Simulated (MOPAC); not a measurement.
# SiP2H5F (SMILES F[SiH](P)P): PM6-D3 (COSMO water), part 2 of 2

MOPAC 23.2.5. The steps go on from the part before.

### 3 The triplet

File job.mop:

```
pm6-d3 uhf mullik eps=78.4 pi triplet bonds mullik 1scf aux(precision=6) t=10m threads=1
FH5P2Si properties

F     -0.760290     0.773220    -1.722020
Si    -0.136480    -0.299010    -0.678160
P      1.800070     0.487030     0.180000
P     -1.805300    -0.739370     0.760640
H      0.139290    -1.442590    -1.540680
H      1.207560     1.557580     0.834590
H      2.085900     1.253290    -0.937600
H     -1.119530    -1.769520     1.381260
H     -1.411210     0.179370     1.721980
```

The run is started by

```bash
$ mopac job.mop
```

job.out:

```text
MOPAC v23.2.5
PM6-D3 CALCULATION RESULTS

 *  PM6-D3     - CORRECT DISPERSION USING D3 METHOD
 *  TRIPLET    - SPIN STATE DEFINED AS A TRIPLET
 *  UHF        - UNRESTRICTED HARTREE-FOCK CALCULATION
 *  EPS=78.4   - USE COSMO IMPLICIT SOLVATION MODEL
 *  1SCF       - DO 1 SCF AND THEN STOP
 *  THREADS=1  - MULTI-THREADING NOT USED
 *  AUX        - OUTPUT AUXILIARY INFORMATION
 *  BONDS      - FINAL BOND-ORDER MATRIX TO BE PRINTED
 *  MULLIK     - THE MULLIKEN ANALYSIS TO BE PERFORMED
 *  PI         - BONDS MATRIX, SPLIT INTO SIGMA-PI-DELL COMPONENTS, TO BE PRINTED
pm6-d3 uhf mullik eps=78.4 pi triplet bonds mullik 1scf aux(precision=6) t=10m threads=1
 FH5P2Si properties

   ATOM   CHEMICAL          X               Y               Z
  NUMBER   SYMBOL      (ANGSTROMS)     (ANGSTROMS)     (ANGSTROMS)

     1       F         -0.76029000  *   0.77322000  *  -1.72202000  *
     2      Si         -0.13648000  *  -0.29901000  *  -0.67816000  *
     3       P          1.80007000  *   0.48703000  *   0.18000000  *
     4       P         -1.80530000  *  -0.73937000  *   0.76064000  *
     5       H          0.13929000  *  -1.44259000  *  -1.54068000  *
     6       H          1.20756000  *   1.55758000  *   0.83459000  *
     7       H          2.08590000  *   1.25329000  *  -0.93760000  *
     8       H         -1.11953000  *  -1.76952000  *   1.38126000  *
     9       H         -1.41121000  *   0.17937000  *   1.72198000  *

          CARTESIAN COORDINATES

    NO.       ATOM           X           Y           Z

     1         F         -0.7603      0.7732     -1.7220
     2        Si         -0.1365     -0.2990     -0.6782
     3         P          1.8001      0.4870      0.1800
     4         P         -1.8053     -0.7394      0.7606
     5         H          0.1393     -1.4426     -1.5407
     6         H          1.2076      1.5576      0.8346
     7         H          2.0859      1.2533     -0.9376
     8         H         -1.1195     -1.7695      1.3813
     9         H         -1.4112      0.1794      1.7220

           Empirical Formula: H5 F Si P2  =     9 atoms

      MOLECULAR POINT GROUP   :   C1

 TRIPLET STATE CALCULATION

          UHF CALCULATION, NO. OF ALPHA ELECTRONS =   14
                           NO. OF BETA  ELECTRONS =   12

 -------------------------------------------------------------------------------
 pm6-d3 uhf mullik eps=78.4 pi triplet bonds mullik 1scf aux(precision=6) t=10m threads=1
 FH5P2Si properties

     1SCF WAS SPECIFIED, SO BFGS WAS NOT USED
     SCF FIELD WAS ACHIEVED

                              PM6-D3 CALCULATION

          FINAL HEAT OF FORMATION =       -212.47483 KCAL/MOL =    -888.99471 KJ/MOL
          VAN DER WAALS AREA      =        132.58 SQUARE ANGSTROMS

          DIELECTRIC ENERGY       =         -1.32003 EV
          COSMO AREA              =        132.58 SQUARE ANGSTROMS
          COSMO VOLUME            =        125.35 CUBIC ANGSTROMS

          IONIZATION POTENTIAL    =          5.868864 EV
          ALPHA SOMO LUMO (EV)    =         -5.869 -0.248
          BETA  SOMO LUMO (EV)    =        -10.102 -3.711
          NO. OF ALPHA ELECTRONS  =         14
          NO. OF BETA  ELECTRONS  =         12
          MOLECULAR WEIGHT        =        114.0709         POINT GROUP:  C1

          MOLECULAR DIMENSIONS (Angstroms)

            Atom       Atom       Distance
            H     8    H     7     4.97888
            H     6    H     5     3.71696
            P     3    F     1     2.76842

          SCF CALCULATIONS        =          2

          WALL-CLOCK TIME         =      0.277 SECONDS
          COMPUTATION TIME        =      0.280 SECONDS

   ATOM   CHEMICAL          X               Y               Z
  NUMBER   SYMBOL      (ANGSTROMS)     (ANGSTROMS)     (ANGSTROMS)

     1       F         -0.76029000  *   0.77322000  *  -1.72202000  *
     2      Si         -0.13648000  *  -0.29901000  *  -0.67816000  *
     3       P          1.80007000  *   0.48703000  *   0.18000000  *
     4       P         -1.80530000  *  -0.73937000  *   0.76064000  *
     5       H          0.13929000  *  -1.44259000  *  -1.54068000  *
     6       H          1.20756000  *   1.55758000  *   0.83459000  *
     7       H          2.08590000  *   1.25329000  *  -0.93760000  *
     8       H         -1.11953000  *  -1.76952000  *   1.38126000  *
     9       H         -1.41121000  *   0.17937000  *   1.72198000  *

                             CARTESIAN COORDINATES

   1    F       -0.760290000     0.773220000    -1.722020000
   2   Si       -0.136480000    -0.299010000    -0.678160000
   3    P        1.800070000     0.487030000     0.180000000
   4    P       -1.805300000    -0.739370000     0.760640000
   5    H        0.139290000    -1.442590000    -1.540680000
   6    H        1.207560000     1.557580000     0.834590000
   7    H        2.085900000     1.253290000    -0.937600000
   8    H       -1.119530000    -1.769520000     1.381260000
   9    H       -1.411210000     0.179370000     1.721980000

           Empirical Formula: H5 F Si P2  =     9 atoms

      MOLECULAR POINT GROUP   :   C1

          ALPHA EIGENVALUES
 -39.90803 -23.68078 -22.54770 -18.45084 -16.00559 -15.72874 -15.22016 -14.71560
 -14.47459 -13.25554 -11.64546 -11.34527 -10.24999  -5.86886  -0.24846   0.50145
   0.91788   1.63937   1.85011   2.62154   3.58613   3.91190   4.16440   4.54761
   4.92416   5.10854 121.59413 121.84446 122.12701 122.48102 122.77748 134.95352
 135.41907 135.50887 135.66572 135.91416

           BETA EIGENVALUES
 -39.83517 -23.28266 -22.37537 -18.07774 -15.95647 -15.73460 -15.09119 -14.47013
 -14.36830 -12.62738 -11.41941 -10.10161  -3.71123   0.02753   0.32272   0.71372
   1.24552   1.91254   2.13243   2.92005   3.89378   3.98885   4.23652   4.75710
   4.80767   5.17929 122.89927 123.09297 123.40231 123.46670 123.69195 134.96675
 135.46731 135.60268 135.80158 136.06297

              NET ATOMIC CHARGES AND DIPOLE CONTRIBUTIONS

  ATOM NO.   TYPE          CHARGE      No. of ELECS.   s-Pop       p-Pop       d-Pop
    1          F          -0.461828        7.4618     1.94276     5.51907
    2         Si          -0.313158        4.3132     1.23446     2.16916     0.90954
    3          P          -0.093631        5.0936     1.59931     3.48242     0.01190
    4          P           0.496448        4.5036     1.43991     3.04962     0.01402
    5          H           0.015738        0.9843     0.98426
    6          H           0.076311        0.9237     0.92369
    7          H           0.061525        0.9385     0.93847
    8          H           0.105709        0.8943     0.89429
    9          H           0.112885        0.8871     0.88711
 DIPOLE           X         Y         Z       TOTAL
 POINT-CHG.    -3.487    -3.217     8.120     9.404
 HYBRID        -1.838     2.043    -1.412     3.090
 SUM           -5.325    -1.173     6.709     8.645

          ATOMIC ORBITAL ELECTRON POPULATIONS

     Atom    s        px        py        pz      x^2-y^2     xz        z^2       yz        xy
    1  F   1.94276   1.87598   1.82489   1.81820
    2 Si   1.23446   0.63043   0.88077   0.65796   0.17824   0.19588   0.06849   0.35867   0.10826
    3  P   1.59931   1.19909   1.17757   1.10576   0.00207   0.00210   0.00148   0.00352   0.00274
    4  P   1.43991   0.81310   1.07212   1.16439   0.00195   0.00330   0.00128   0.00459   0.00290
    5  H   0.98426
    6  H   0.92369
    7  H   0.93847
    8  H   0.89429
    9  H   0.88711

          SIGMA-PI BOND-ORDER MATRIX

                 S-SIGMA    P-SIGMA      P-PI     S-SIGMA    P-SIGMA      P-PI
                  F  1       F  1       F  1      Si  2      Si  2      Si  2
------------------------------------------------------------------------------
 S-SIGMA  F  1   0.048996
 P-SIGMA  F  1   0.000000   0.207328
   P-PI   F  1   0.000000   0.000000   0.098754
 S-SIGMA Si  2   0.005648   0.069648   0.000213   0.871694
 P-SIGMA Si  2   0.042184   0.101647   0.000773   0.000000   1.615744
   P-PI  Si  2   0.000071   0.000354   0.094329   0.000000   0.000000   0.227412
 D-SIGMA Si  2   0.000000   0.000000   0.000000   0.000000   0.000000   0.000000
   D-PI  Si  2   0.000000   0.000000   0.000000   0.000000   0.000000   0.000000
  D-DELL Si  2   0.000000   0.000000   0.000000   0.000000   0.000000   0.000000
 S-SIGMA  P  3   0.000193   0.000374   0.000148   0.019587   0.113628   0.001614
 P-SIGMA  P  3   0.000151   0.011733   0.000537   0.259876   0.388186   0.017399
   P-PI   P  3   0.000301   0.001180   0.000561   0.000328   0.005886   0.053375
 D-SIGMA  P  3   0.000000   0.000000   0.000000   0.000000   0.000000   0.000000
   D-PI   P  3   0.000000   0.000000   0.000000   0.000000   0.000000   0.000000
  D-DELL  P  3   0.000000   0.000000   0.000000   0.000000   0.000000   0.000000
 S-SIGMA  P  4   0.000014   0.003647   0.000581   0.027851   0.194131   0.001745
 P-SIGMA  P  4   0.000172   0.006662   0.000241   0.166411   0.250394   0.002169
   P-PI   P  4   0.000045   0.000475   0.000407   0.003167   0.032351   0.042905
 D-SIGMA  P  4   0.000000   0.000000   0.000000   0.000000   0.000000   0.000000
   D-PI   P  4   0.000000   0.000000   0.000000   0.000000   0.000000   0.000000
  D-DELL  P  4   0.000000   0.000000   0.000000   0.000000   0.000000   0.000000
 S-SIGMA  H  5   0.000134   0.010314   0.000333   0.318276   0.478410   0.001647
 S-SIGMA  H  6   0.000000   0.000156   0.000088   0.000003   0.002413   0.003643
 S-SIGMA  H  7   0.000011   0.000485   0.000198   0.000514   0.004428   0.004156
 S-SIGMA  H  8   0.000053   0.000652   0.000128   0.000013   0.000103   0.000334
 S-SIGMA  H  9   0.000018   0.000001   0.000217   0.000160   0.001210   0.003668

                 D-SIGMA      D-PI      D-DELL    S-SIGMA    P-SIGMA      P-PI
                 Si  2      Si  2      Si  2       P  3       P  3       P  3
------------------------------------------------------------------------------
 D-SIGMA Si  2   0.000000
   D-PI  Si  2   0.000000   0.000000
  D-DELL Si  2   0.000000   0.000000   0.000000
 S-SIGMA  P  3   0.000000   0.000000   0.000000   0.418544
 P-SIGMA  P  3   0.000000   0.000000   0.000000   0.000000   2.345152
   P-PI   P  3   0.000000   0.000000   0.000000   0.000000   0.000000   0.078339
 D-SIGMA  P  3   0.000000   0.000000   0.000000   0.000000   0.000000   0.000000
   D-PI   P  3   0.000000   0.000000   0.000000   0.000000   0.000000   0.000000
  D-DELL  P  3   0.000000   0.000000   0.000000   0.000000   0.000000   0.000000
 S-SIGMA  P  4   0.000000   0.000000   0.000000   0.000396   0.008180   0.000768
 P-SIGMA  P  4   0.000000   0.000000   0.000000   0.000396   0.000103   0.000058
   P-PI   P  4   0.000000   0.000000   0.000000   0.000367   0.007494   0.001743
 D-SIGMA  P  4   0.000000   0.000000   0.000000   0.000000   0.000000   0.000000
   D-PI   P  4   0.000000   0.000000   0.000000   0.000000   0.000000   0.000000
  D-DELL  P  4   0.000000   0.000000   0.000000   0.000000   0.000000   0.000000
 S-SIGMA  H  5   0.000000   0.000000   0.000000   0.000845   0.021298   0.003845
 S-SIGMA  H  6   0.000000   0.000000   0.000000   0.142510   0.814641   0.007217
 S-SIGMA  H  7   0.000000   0.000000   0.000000   0.138300   0.815468   0.002885
 S-SIGMA  H  8   0.000000   0.000000   0.000000   0.000006   0.000012   0.000149
 S-SIGMA  H  9   0.000000   0.000000   0.000000   0.000179   0.000073   0.000043

                 D-SIGMA      D-PI      D-DELL    S-SIGMA    P-SIGMA      P-PI
                  P  3       P  3       P  3       P  4       P  4       P  4
------------------------------------------------------------------------------
 D-SIGMA  P  3   0.000000
   D-PI   P  3   0.000000   0.000000
  D-DELL  P  3   0.000000   0.000000   0.000000
 S-SIGMA  P  4   0.000000   0.000000   0.000000   0.581208
 P-SIGMA  P  4   0.000000   0.000000   0.000000   0.000000   1.967965
   P-PI   P  4   0.000000   0.000000   0.000000   0.000000   0.000000   0.128800
 D-SIGMA  P  4   0.000000   0.000000   0.000000   0.000000   0.000000   0.000000
   D-PI   P  4   0.000000   0.000000   0.000000   0.000000   0.000000   0.000000
  D-DELL  P  4   0.000000   0.000000   0.000000   0.000000   0.000000   0.000000
 S-SIGMA  H  5   0.000000   0.000000   0.000000   0.003393   0.008242   0.002671
 S-SIGMA  H  6   0.000000   0.000000   0.000000   0.000193   0.000215   0.000091
 S-SIGMA  H  7   0.000000   0.000000   0.000000   0.001687   0.000236   0.000464
 S-SIGMA  H  8   0.000000   0.000000   0.000000   0.165553   0.771643   0.017570
 S-SIGMA  H  9   0.000000   0.000000   0.000000   0.173069   0.761025   0.019049

                 D-SIGMA      D-PI      D-DELL    S-SIGMA    S-SIGMA    S-SIGMA
                  P  4       P  4       P  4       H  5       H  6       H  7
------------------------------------------------------------------------------
 D-SIGMA  P  4   0.000000
   D-PI   P  4   0.000000   0.000000
  D-DELL  P  4   0.000000   0.000000   0.000000
 S-SIGMA  H  5   0.000000   0.000000   0.000000   0.856154
 S-SIGMA  H  6   0.000000   0.000000   0.000000   0.002848   0.974044
 S-SIGMA  H  7   0.000000   0.000000   0.000000   0.000000   0.000025   0.968923
 S-SIGMA  H  8   0.000000   0.000000   0.000000   0.000096   0.000003   0.000004
 S-SIGMA  H  9   0.000000   0.000000   0.000000   0.003803   0.000000   0.000063

                 S-SIGMA    S-SIGMA
                  H  8       H  9
------------------------------
 S-SIGMA  H  8   0.956408
 S-SIGMA  H  9   0.000087   0.962665

                    (SZ)    =    1.000000
                    (S**2)  =    2.004014

          ATOMIC ORBITAL SPIN POPULATIONS

    Atom   Total    s     px     py     pz   x^2-y^2  xz     z^2    yz     xy
         Atomic
    1  F  0.0276  0.011  0.000  0.004  0.013
    2 Si  1.0131  0.052  0.082  0.399  0.187  0.031  0.060  0.018  0.179  0.004
    3  P  0.0763  0.002  0.071 -0.002  0.005  0.000  0.000  0.000  0.000  0.000
    4  P  0.8686  0.164  0.663  0.030  0.010  0.000 -0.000  0.000  0.001 -0.000
    5  H -0.0191 -0.019
    6  H  0.0029  0.003
    7  H  0.0225  0.022
    8  H  0.0198  0.020
    9  H -0.0117 -0.012

          BONDING CONTRIBUTION OF EACH ALPHA M.O.

  0.1087  0.7883  0.7983  0.6842  0.4145  0.2380  0.7065  0.6779  0.9533  0.6012
  0.4984  0.8434  0.4751  0.1159 -0.6566 -0.3863 -0.3963 -0.2721 -0.1941 -0.7270
 -0.9465 -0.7086 -0.9452 -0.9685 -0.6772 -0.9746 -0.0024 -0.0042 -0.0066 -0.0067
 -0.0091 -0.0002 -0.0056 -0.0036 -0.0052 -0.0072

          BONDING CONTRIBUTION OF EACH BETA  M.O.

  0.1509  0.8375  0.8389  0.7130  0.3868  0.2324  0.7376  0.8076  0.9835  0.8697
  0.8486  0.5574 -0.3012 -0.3121 -0.2371 -0.3074 -0.5923 -0.2639 -0.1843 -0.6070
 -0.8907 -0.6979 -0.9300 -0.9045 -0.7396 -0.9545 -0.0003 -0.0031 -0.0013 -0.0094
 -0.0091 -0.0002 -0.0073 -0.0021 -0.0019 -0.0068

            (VALENCIES)   BOND ORDERS

     1  F     (0.940)     2 Si 0.912     3  P 0.017     4  P 0.014     5  H 0.011

     2 Si     (4.755)     3  P 1.059     5  H 0.971     1  F 0.912     4  P 0.902     6  H 0.021     7  H 0.020
                          9  H 0.019

     3  P     (3.087)     2 Si 1.059     6  H 1.006     7  H 0.998     5  H 0.028     4  P 0.023     1  F 0.017

     4  P     (3.691)     8  H 0.997     9  H 0.995     2 Si 0.902     3  P 0.023     5  H 0.017     1  F 0.014

     5  H     (1.000)     2 Si 0.971     3  P 0.028     4  P 0.017     1  F 0.011

     6  H     (0.994)     3  P 1.006     2 Si 0.021

     7  H     (0.996)     3  P 0.998     2 Si 0.020

     8  H     (0.989)     4  P 0.997

     9  H     (0.987)     4  P 0.995     2 Si 0.019

           MULLIKEN POPULATION ANALYSIS

        MULLIKEN POPULATIONS AND CHARGES

      NO.  ATOM   POPULATION      CHARGE
        1    F     7.502591     -0.502591
        2   Si     4.433729     -0.433729
        3    P     4.840586      0.159414
        4    P     4.307112      0.692888
        5    H     0.972446      0.027554
        6    H     1.003170     -0.003170
        7    H     1.028862     -0.028862
        8    H     0.958072      0.041928
        9    H     0.953431      0.046569

 *                    *
 * JOB ENDED NORMALLY *
 *                    *

 TOTAL JOB TIME:             0.29 SECONDS

 == MOPAC DONE ==
```

Wall time 0.3 s (1 thread of Arm Neoverse N1, shared host).

Atomic charges (e):

```csv
atom,program's own,Mulliken
F1,-0.462,-0.503
Si2,-0.313,-0.434
P3,-0.094,+0.159
P4,+0.496,+0.693
H5,+0.016,+0.028
H6,+0.076,-0.003
H7,+0.062,-0.029
H8,+0.106,+0.042
H9,+0.113,+0.047
```

### 4 Summary of results

This closing draws on all 2 parts.

Level: PM6-D3 (COSMO water).

| quantity | value |
| --- | --- |
| singlet: dipole moment | 2.92 D |
| singlet: HOMO energy | -9.70 eV |
| singlet: LUMO energy | -0.46 eV |
| singlet: HOMO–LUMO gap | 9.23 eV |
| singlet: heat of formation | -297.2 kcal/mol |
| triplet: dipole moment | 8.64 D |
| triplet: HOMO energy (over α and β) | -5.87 eV |
| triplet: LUMO energy (over α and β) | -3.71 eV |
| triplet: heat of formation | -212.5 kcal/mol |
| triplet: ⟨S²⟩ | 2.004 |
| vertical energy of the triplet above the singlet | 3.673 eV |

What this shows: At this shape the triplet lies 3.67 eV (85 kcal/mol) above the singlet. Mulliken charges (singlet) run from -0.45 on F1 to +0.30 on Si2. Mulliken charges (triplet) run from -0.50 on F1 to +0.69 on P4.
